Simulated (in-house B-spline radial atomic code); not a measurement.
**Rf⁵³⁺: excited configurations in jj coupling**

How much energy does it take to promote electrons of Rf⁵³⁺ to other shells? Each configuration is solved by itself and compared with the reference.

The numbers are computed with in-house B-spline radial atomic code version 1 (Dirac-Hartree-Fock, average of configuration, Fermi nucleus, basis-set limit), except any that are marked as measured or tabulated.

## 1. The atom as given

```
element       : rutherfordium (Z = 104)
charge        : +53
electrons     : 51
configuration : 1s2 2s2 2p6 3s2 3p6 3d10 4s2 4p6 4d10 4f-5
Hamiltonian   : Dirac-Coulomb
nucleus       : Fermi, rms radius 5.953 fm
```

In configurations, a minus sign after the shell means j = l − 1/2 and a plus sign j = l + 1/2; the count of electrons follows.

The configuration is taken from the isoelectronic series, and need not be the lowest at this charge.

Settings, as recorded:

```ini
Z = 104
electrons = 51.0
configuration = 1s2 2s2 2p6 3s2 3p6 3d10 4s2 4p6 4d10 4f-5
hamiltonian = dirac
method = hf
spin_polarised = False
nucleus = fermi
rms_radius = 5.953235317554127
mass_number = 267
atomic_mass = 267.121787
speed_of_light = 137.035999084
```

This reference run was done before. Its total energy is -36765.671639 hartree, and its levels are (the highest eight at most):

```csv
orbital,occupation,energy (eV),<r> (bohr)
3d3/2,4,-7916.95,0.1142
3d5/2,6,-7576.90,0.1198
4s1/2,2,-4614.51,0.2516
4p1/2,2,-4409.14,0.2469
4p3/2,4,-3858.32,0.2797
4d3/2,4,-3545.55,0.2684
4d5/2,6,-3426.43,0.2780
4f5/2,5,-3056.68,0.2513
```

## 2. Run with 1s2 2s2 2p6 3s2 3p6 3d10 4s2 4p6 4d-4 4d+5 4f+5 8p-1

Changes to the settings of step 1:

```diff
@@ -2,3 +2,3 @@
 electrons = 51.0
-configuration = 1s2 2s2 2p6 3s2 3p6 3d10 4s2 4p6 4d10 4f-5
+configuration = 1s2 2s2 2p6 3s2 3p6 3d10 4s2 4p6 4d-4 4d+5 4f+5 8p-1
 hamiltonian = dirac
```

Main fields of the result record, rounded:

```text
{
  "status": "converged",
  "iterations": 8,
  "energy [hartree]": {"total": -36662.5433593, "kinetic": 49180.9773426, "nuclear": -93288.5061824, "coulomb": 7915.0612557, "exact_exchange": -470.075775212},
  "breit [hartree]": {"gaunt": 64.7777, "retardation": -6.620285, "frequency_dependence": -1.81331},
  "qed [hartree]": {"self_energy": 59.14512, "uehling": -18.20304, "wichmann_kroll": 1.094071},
  "recoil [hartree]": 0.04095625,
  "total_with_corrections [hartree]": -36564.1221527,
  "orbitals [hartree, bohr; first row names the columns]": [
    ["name", "occ", "eps", "<r>"],
    ["1s1/2", 2.0, -5907.1681, 0.011244],
    ["2s1/2", 2.0, -1245.198, 0.046225],
    ["2p1/2", 2.0, -1208.8668, 0.036669],
    ["2p3/2", 4.0, -944.14972, 0.04863],
    ["3s1/2", 2.0, -399.66379, 0.12064],
    ["3p1/2", 2.0, -382.94346, 0.11236],
    ["3p3/2", 4.0, -318.82104, 0.13307],
    ["3d3/2", 4.0, -293.39098, 0.11381],
    ["3d5/2", 6.0, -281.87662, 0.11999],
    ["4s1/2", 2.0, -171.82436, 0.2508],
    ["4p1/2", 2.0, -163.90876, 0.24624],
    ["4p3/2", 4.0, -143.99062, 0.27852],
    ["4d3/2", 4.0, -131.74031, 0.26773],
    ["4d5/2", 5.0, -128.6007, 0.27593],
    ["4f7/2", 5.0, -113.37194, 0.25354],
    ["8p1/2", 1.0, -28.917745, 1.3856]
  ],
  "sum_r [bohr^k]": {"-1": 897.4289, "1": 9.768296, "2": 4.231025},
  "energy_minus_base [hartree]": 103.12828,
  "energy_minus_base_with_corrections [hartree]": 102.908936
}
```

Run time: 0.71 s. Hardware: 1 thread, shared host.

energy_minus_base is the energy less that of the reference run.

## 3. 1s2 2s2 2p6 3s2 3p6 3d10 4s2 4p6 4d-3 4d+6 4f-5 6p+1

Changes to the settings of step 2:

```diff
@@ -2,3 +2,3 @@
 electrons = 51.0
-configuration = 1s2 2s2 2p6 3s2 3p6 3d10 4s2 4p6 4d-4 4d+5 4f+5 8p-1
+configuration = 1s2 2s2 2p6 3s2 3p6 3d10 4s2 4p6 4d-3 4d+6 4f-5 6p+1
 hamiltonian = dirac
```

Results of the run:

```text
{
  "status": "converged",
  "iterations": 8,
  "energy [hartree]": {"total": -36687.7527921, "kinetic": 49205.79761, "nuclear": -93377.1929915, "coulomb": 7955.90609142, "exact_exchange": -472.263502034},
  "breit [hartree]": {"gaunt": 64.90902, "retardation": -6.626681, "frequency_dependence": -1.81967},
  "qed [hartree]": {"self_energy": 59.13729, "uehling": -18.20081, "wichmann_kroll": 1.093925},
  "recoil [hartree]": 0.04099148,
  "total_with_corrections [hartree]": -36589.2187245,
  "orbitals [hartree, bohr; first row names the columns]": [
    ["name", "occ", "eps", "<r>"],
    ["1s1/2", 2.0, -5906.297, 0.011244],
    ["2s1/2", 2.0, -1244.2993, 0.046225],
    ["2p1/2", 2.0, -1207.8973, 0.036669],
    ["2p3/2", 4.0, -943.29384, 0.048628],
    ["3s1/2", 2.0, -398.82266, 0.12066],
    ["3p1/2", 2.0, -382.36762, 0.11248],
    ["3p3/2", 4.0, -317.81049, 0.13305],
    ["3d3/2", 4.0, -293.06399, 0.11427],
    ["3d5/2", 6.0, -280.64331, 0.11968],
    ["4s1/2", 2.0, -171.15829, 0.25092],
    ["4p1/2", 2.0, -163.42322, 0.24625],
    ["4p3/2", 4.0, -143.2936, 0.27875],
    ["4d3/2", 3.0, -131.84527, 0.26718],
    ["4d5/2", 6.0, -127.46764, 0.27675],
    ["4f5/2", 5.0, -113.84906, 0.24984],
    ["6p3/2", 1.0, -52.285021, 0.76176]
  ],
  "sum_r [bohr^k]": {"-1": 898.2816, "1": 9.138773, "2": 2.735059},
  "energy_minus_base [hartree]": 77.9188473,
  "energy_minus_base_with_corrections [hartree]": 77.8123641
}
```

Run time: 0.66 s. Hardware: 1 thread, shared host.

## 4. 1s2 2s2 2p6 3s2 3p6 3d10 4s2 4p6 4d10 4f-4 5p+1

Changes to the settings of step 3:

```diff
@@ -2,3 +2,3 @@
 electrons = 51.0
-configuration = 1s2 2s2 2p6 3s2 3p6 3d10 4s2 4p6 4d-3 4d+6 4f-5 6p+1
+configuration = 1s2 2s2 2p6 3s2 3p6 3d10 4s2 4p6 4d10 4f-4 5p+1
 hamiltonian = dirac
```

Results of the run:

```text
{
  "status": "converged",
  "iterations": 8,
  "energy [hartree]": {"total": -36733.5989076, "kinetic": 49261.293332, "nuclear": -93510.7337477, "coulomb": 7990.11914856, "exact_exchange": -474.277640463},
  "breit [hartree]": {"gaunt": 65.06715, "retardation": -6.65014, "frequency_dependence": -1.824492},
  "qed [hartree]": {"self_energy": 59.14464, "uehling": -18.19944, "wichmann_kroll": 1.093856},
  "recoil [hartree]": 0.04104074,
  "total_with_corrections [hartree]": -36634.9262928,
  "orbitals [hartree, bohr; first row names the columns]": [
    ["name", "occ", "eps", "<r>"],
    ["1s1/2", 2.0, -5905.0156, 0.011244],
    ["2s1/2", 2.0, -1243.253, 0.046232],
    ["2p1/2", 2.0, -1206.8196, 0.036677],
    ["2p3/2", 4.0, -942.25375, 0.04864],
    ["3s1/2", 2.0, -398.23994, 0.12069],
    ["3p1/2", 2.0, -381.72388, 0.1125],
    ["3p3/2", 4.0, -317.26342, 0.13309],
    ["3d3/2", 4.0, -292.42814, 0.11414],
    ["3d5/2", 6.0, -280.05273, 0.11975],
    ["4s1/2", 2.0, -170.72062, 0.2509],
    ["4p1/2", 2.0, -163.10511, 0.24629],
    ["4p3/2", 4.0, -142.83027, 0.27879],
    ["4d3/2", 4.0, -131.20641, 0.26748],
    ["4d5/2", 6.0, -126.95538, 0.27684],
    ["4f5/2", 4.0, -113.4666, 0.24993],
    ["5p3/2", 1.0, -80.158987, 0.49408]
  ],
  "sum_r [bohr^k]": {"-1": 899.5656, "1": 8.890986, "2": 2.372486},
  "energy_minus_base [hartree]": 32.0727318,
  "energy_minus_base_with_corrections [hartree]": 32.1047958
}
```

It took 0.63 s on 1 thread, shared host.

## 5. 1s2 2s2 2p6 3s2 3p6 3d10 4s2 4p6 4d10 4f-2 4f+2 8s1

Changes to the settings of step 4:

```diff
@@ -2,3 +2,3 @@
 electrons = 51.0
-configuration = 1s2 2s2 2p6 3s2 3p6 3d10 4s2 4p6 4d10 4f-4 5p+1
+configuration = 1s2 2s2 2p6 3s2 3p6 3d10 4s2 4p6 4d10 4f-2 4f+2 8s1
 hamiltonian = dirac
```

Results of the run:

```text
{
  "status": "converged",
  "iterations": 8,
  "energy [hartree]": {"total": -36680.6006374, "kinetic": 49205.703267, "nuclear": -93330.85641, "coulomb": 7914.62759493, "exact_exchange": -470.075089355},
  "breit [hartree]": {"gaunt": 64.90507, "retardation": -6.633508, "frequency_dependence": -1.814635},
  "qed [hartree]": {"self_energy": 59.15801, "uehling": -18.207, "wichmann_kroll": 1.094256},
  "recoil [hartree]": 0.0410078,
  "total_with_corrections [hartree]": -36582.0574453,
  "orbitals [hartree, bohr; first row names the columns]": [
    ["name", "occ", "eps", "<r>"],
    ["1s1/2", 2.0, -5906.7874, 0.011244],
    ["2s1/2", 2.0, -1244.9281, 0.04623],
    ["2p1/2", 2.0, -1208.5221, 0.036674],
    ["2p3/2", 4.0, -943.91169, 0.048638],
    ["3s1/2", 2.0, -399.74713, 0.12067],
    ["3p1/2", 2.0, -383.12653, 0.11244],
    ["3p3/2", 4.0, -318.8152, 0.13308],
    ["3d3/2", 4.0, -293.69783, 0.11398],
    ["3d5/2", 6.0, -281.74178, 0.11978],
    ["4s1/2", 2.0, -171.9887, 0.25072],
    ["4p1/2", 2.0, -164.20842, 0.24612],
    ["4p3/2", 4.0, -144.11363, 0.27843],
    ["4d3/2", 4.0, -132.14859, 0.26735],
    ["4d5/2", 6.0, -128.39641, 0.27621],
    ["4f5/2", 2.0, -114.62989, 0.24953],
    ["4f7/2", 2.0, -113.47679, 0.25348],
    ["8s1/2", 1.0, -29.641036, 1.369]
  ],
  "sum_r [bohr^k]": {"-1": 897.8363, "1": 9.76506, "2": 4.185266},
  "energy_minus_base [hartree]": 85.071002,
  "energy_minus_base_with_corrections [hartree]": 84.9736433
}
```

Wall time 0.81 s (1 thread, shared host).

## 6. 1s2 2s2 2p6 3s2 3p6 3d10 4s2 4p6 4d-3 4d+6 4f-3 4f+2 5p+1

Changes to the settings of step 5:

```diff
@@ -2,3 +2,3 @@
 electrons = 51.0
-configuration = 1s2 2s2 2p6 3s2 3p6 3d10 4s2 4p6 4d10 4f-2 4f+2 8s1
+configuration = 1s2 2s2 2p6 3s2 3p6 3d10 4s2 4p6 4d-3 4d+6 4f-3 4f+2 5p+1
 hamiltonian = dirac
```

Results of the run:

```text
{
  "status": "converged",
  "iterations": 8,
  "energy [hartree]": {"total": -36713.3240491, "kinetic": 49229.0712465, "nuclear": -93456.7498322, "coulomb": 7982.53521038, "exact_exchange": -468.180673715},
  "breit [hartree]": {"gaunt": 64.87154, "retardation": -6.636001, "frequency_dependence": -1.826004},
  "qed [hartree]": {"self_energy": 59.152, "uehling": -18.20061, "wichmann_kroll": 1.093924},
  "recoil [hartree]": 0.04101207,
  "total_with_corrections [hartree]": -36614.8281953,
  "orbitals [hartree, bohr; first row names the columns]": [
    ["name", "occ", "eps", "<r>"],
    ["1s1/2", 2.0, -5905.5466, 0.011244],
    ["2s1/2", 2.0, -1243.6221, 0.046226],
    ["2p1/2", 2.0, -1207.1939, 0.036669],
    ["2p3/2", 4.0, -942.63103, 0.04863],
    ["3s1/2", 2.0, -398.20737, 0.12066],
    ["3p1/2", 2.0, -381.61607, 0.11244],
    ["3p3/2", 4.0, -317.28641, 0.13308],
    ["3d3/2", 4.0, -292.18539, 0.11416],
    ["3d5/2", 6.0, -280.20612, 0.11977],
    ["4s1/2", 2.0, -170.58789, 0.25095],
    ["4p1/2", 2.0, -162.65134, 0.24637],
    ["4p3/2", 4.0, -142.81776, 0.27882],
    ["4d3/2", 3.0, -130.94771, 0.26758],
    ["4d5/2", 6.0, -127.10291, 0.27673],
    ["4f5/2", 3.0, -113.13572, 0.25008],
    ["4f7/2", 2.0, -112.08928, 0.2542],
    ["5p3/2", 1.0, -80.153586, 0.4941]
  ],
  "sum_r [bohr^k]": {"-1": 899.0466, "1": 8.882383, "2": 2.366363},
  "energy_minus_base [hartree]": 52.3475903,
  "energy_minus_base_with_corrections [hartree]": 52.2028933
}
```

Run time: 0.77 s. Hardware: 1 thread, shared host.

## 7. 1s2 2s2 2p6 3s2 3p6 3d10 4s2 4p6 4d10 4f+5

Changes to the settings of step 6:

```diff
@@ -2,3 +2,3 @@
 electrons = 51.0
-configuration = 1s2 2s2 2p6 3s2 3p6 3d10 4s2 4p6 4d-3 4d+6 4f-3 4f+2 5p+1
+configuration = 1s2 2s2 2p6 3s2 3p6 3d10 4s2 4p6 4d10 4f+5
 hamiltonian = dirac
```

Results of the run:

```text
{
  "status": "converged",
  "iterations": 8,
  "energy [hartree]": {"total": -36760.055925, "kinetic": 49271.5271299, "nuclear": -93602.8162577, "coulomb": 8048.1251868, "exact_exchange": -476.891984039},
  "breit [hartree]": {"gaunt": 64.87914, "retardation": -6.63977, "frequency_dependence": -1.81507},
  "qed [hartree]": {"self_energy": 59.13719, "uehling": -18.19856, "wichmann_kroll": 1.093782},
  "recoil [hartree]": 0.04098156,
  "total_with_corrections [hartree]": -36661.5582394,
  "orbitals [hartree, bohr; first row names the columns]": [
    ["name", "occ", "eps", "<r>"],
    ["1s1/2", 2.0, -5904.0817, 0.011244],
    ["2s1/2", 2.0, -1242.1163, 0.046229],
    ["2p1/2", 2.0, -1205.7343, 0.036672],
    ["2p3/2", 4.0, -941.10396, 0.048637],
    ["3s1/2", 2.0, -396.90779, 0.1207],
    ["3p1/2", 2.0, -380.13932, 0.11243],
    ["3p3/2", 4.0, -316.12446, 0.13319],
    ["3d3/2", 4.0, -290.58069, 0.11391],
    ["3d5/2", 6.0, -279.15619, 0.11996],
    ["4s1/2", 2.0, -169.68632, 0.25145],
    ["4p1/2", 2.0, -161.67594, 0.24696],
    ["4p3/2", 4.0, -142.06216, 0.27945],
    ["4d3/2", 4.0, -129.5924, 0.26893],
    ["4d5/2", 6.0, -126.51372, 0.27734],
    ["4f7/2", 5.0, -111.25306, 0.25509]
  ],
  "sum_r [bohr^k]": {"-1": 900.451, "1": 8.687077, "2": 2.193027},
  "energy_minus_base [hartree]": 5.6157144,
  "energy_minus_base_with_corrections [hartree]": 5.47284927
}
```

Wall time 0.56 s (1 thread, shared host).

## 8. Run with 1s2 2s2 2p6 3s2 3p6 3d10 4s2 4p6 4d10 4f-3 4f+2

Changes to the settings of step 7:

```diff
@@ -2,3 +2,3 @@
 electrons = 51.0
-configuration = 1s2 2s2 2p6 3s2 3p6 3d10 4s2 4p6 4d10 4f+5
+configuration = 1s2 2s2 2p6 3s2 3p6 3d10 4s2 4p6 4d10 4f-3 4f+2
 hamiltonian = dirac
```

Results of the run:

```text
{
  "status": "converged",
  "iterations": 8,
  "energy [hartree]": {"total": -36763.1030216, "kinetic": 49280.6746244, "nuclear": -93621.0289456, "coulomb": 8051.53425398, "exact_exchange": -474.282954317},
  "breit [hartree]": {"gaunt": 64.94953, "retardation": -6.639817, "frequency_dependence": -1.813222},
  "qed [hartree]": {"self_energy": 59.12547, "uehling": -18.19822, "wichmann_kroll": 1.093761},
  "recoil [hartree]": 0.04097291,
  "total_with_corrections [hartree]": -36664.5445527,
  "orbitals [hartree, bohr; first row names the columns]": [
    ["name", "occ", "eps", "<r>"],
    ["1s1/2", 2.0, -5903.9018, 0.011244],
    ["2s1/2", 2.0, -1241.9287, 0.046229],
    ["2p1/2", 2.0, -1205.554, 0.036672],
    ["2p3/2", 4.0, -940.90892, 0.048636],
    ["3s1/2", 2.0, -396.7565, 0.12071],
    ["3p1/2", 2.0, -380.17036, 0.11249],
    ["3p3/2", 4.0, -315.85972, 0.13317],
    ["3d3/2", 4.0, -290.80264, 0.1141],
    ["3d5/2", 6.0, -278.73458, 0.11986],
    ["4s1/2", 2.0, -169.62534, 0.25151],
    ["4p1/2", 2.0, -161.8931, 0.24694],
    ["4p3/2", 4.0, -141.90164, 0.27961],
    ["4d3/2", 4.0, -130.01769, 0.26863],
    ["4d5/2", 6.0, -126.15943, 0.27773],
    ["4f5/2", 3.0, -112.25142, 0.2513],
    ["4f7/2", 2.0, -111.05562, 0.25535]
  ],
  "sum_r [bohr^k]": {"-1": 900.6262, "1": 8.678299, "2": 2.188437},
  "energy_minus_base [hartree]": 2.56861781,
  "energy_minus_base_with_corrections [hartree]": 2.48653589
}
```

It took 0.67 s on 1 thread, shared host.

## 9. 1s2 2s2 2p6 3s2 3p6 3d10 4s2 4p6 4d10 4f-1 4f+4

Changes to the settings of step 8:

```diff
@@ -2,3 +2,3 @@
 electrons = 51.0
-configuration = 1s2 2s2 2p6 3s2 3p6 3d10 4s2 4p6 4d10 4f-3 4f+2
+configuration = 1s2 2s2 2p6 3s2 3p6 3d10 4s2 4p6 4d10 4f-1 4f+4
 hamiltonian = dirac
```

Results of the run:

```text
{
  "status": "converged",
  "iterations": 8,
  "energy [hartree]": {"total": -36760.9641033, "kinetic": 49274.4709809, "nuclear": -93608.716718, "coulomb": 8047.96769856, "exact_exchange": -474.686064763},
  "breit [hartree]": {"gaunt": 64.89425, "retardation": -6.639774, "frequency_dependence": -1.814451},
  "qed [hartree]": {"self_energy": 59.13329, "uehling": -18.19845, "wichmann_kroll": 1.093775},
  "recoil [hartree]": 0.04097872,
  "total_with_corrections [hartree]": -36662.4544858,
  "orbitals [hartree, bohr; first row names the columns]": [
    ["name", "occ", "eps", "<r>"],
    ["1s1/2", 2.0, -5904.0234, 0.011244],
    ["2s1/2", 2.0, -1242.0555, 0.046229],
    ["2p1/2", 2.0, -1205.676, 0.036672],
    ["2p3/2", 4.0, -941.0407, 0.048636],
    ["3s1/2", 2.0, -396.85904, 0.12071],
    ["3p1/2", 2.0, -380.15138, 0.11245],
    ["3p3/2", 4.0, -316.03777, 0.13318],
    ["3d3/2", 4.0, -290.65628, 0.11398],
    ["3d5/2", 6.0, -279.01717, 0.11992],
    ["4s1/2", 2.0, -169.66691, 0.25147],
    ["4p1/2", 2.0, -161.74928, 0.24695],
    ["4p3/2", 4.0, -142.00944, 0.2795],
    ["4d3/2", 4.0, -129.7351, 0.26882],
    ["4d5/2", 6.0, -126.39646, 0.27747],
    ["4f5/2", 1.0, -112.16786, 0.2513],
    ["4f7/2", 4.0, -111.18818, 0.25518]
  ],
  "sum_r [bohr^k]": {"-1": 900.5078, "1": 8.684291, "2": 2.191587},
  "energy_minus_base [hartree]": 4.70753615,
  "energy_minus_base_with_corrections [hartree]": 4.57660285
}
```

Run time: 0.66 s. Hardware: 1 thread, shared host.

## 10. All configurations in order

| net move | configuration | energy above the reference (eV) | with Breit, QED, recoil (eV) | largest <r> (bohr) |
| --- | --- | --- | --- | --- |
| 2×4f5/2 → 2×4f7/2 | 1s2 2s2 2p6 3s2 3p6 3d10 4s2 4p6 4d10 4f-3 4f+2 | 69.896 | 67.662 | 0.280 |
| 4×4f5/2 → 4×4f7/2 | 1s2 2s2 2p6 3s2 3p6 3d10 4s2 4p6 4d10 4f-1 4f+4 | 128.10 | 124.54 | 0.280 |
| 5×4f5/2 → 5×4f7/2 | 1s2 2s2 2p6 3s2 3p6 3d10 4s2 4p6 4d10 4f+5 | 152.81 | 148.92 | 0.279 |
| 4f5/2 → 5p3/2 | 1s2 2s2 2p6 3s2 3p6 3d10 4s2 4p6 4d10 4f-4 5p+1 | 872.74 | 873.62 | 0.494 |
| 4d3/2, 2×4f5/2 → 2×4f7/2, 5p3/2 | 1s2 2s2 2p6 3s2 3p6 3d10 4s2 4p6 4d-3 4d+6 4f-3 4f+2 5p+1 | 1424.45 | 1420.51 | 0.494 |
| 4d3/2 → 6p3/2 | 1s2 2s2 2p6 3s2 3p6 3d10 4s2 4p6 4d-3 4d+6 4f-5 6p+1 | 2120.28 | 2117.38 | 0.762 |
| 3×4f5/2 → 2×4f7/2, 8s | 1s2 2s2 2p6 3s2 3p6 3d10 4s2 4p6 4d10 4f-2 4f+2 8s1 | 2314.90 | 2312.25 | 1.37 |
| 4d5/2, 5×4f5/2 → 5×4f7/2, 8p1/2 | 1s2 2s2 2p6 3s2 3p6 3d10 4s2 4p6 4d-4 4d+5 4f+5 8p-1 | 2806.26 | 2800.29 | 1.39 |

The energies run from 69.896 eV (2×4f5/2 → 2×4f7/2) to 2806.26 eV (4d5/2, 5×4f5/2 → 5×4f7/2, 8p1/2). These are averages over configurations, without correlation, not spectroscopic levels.
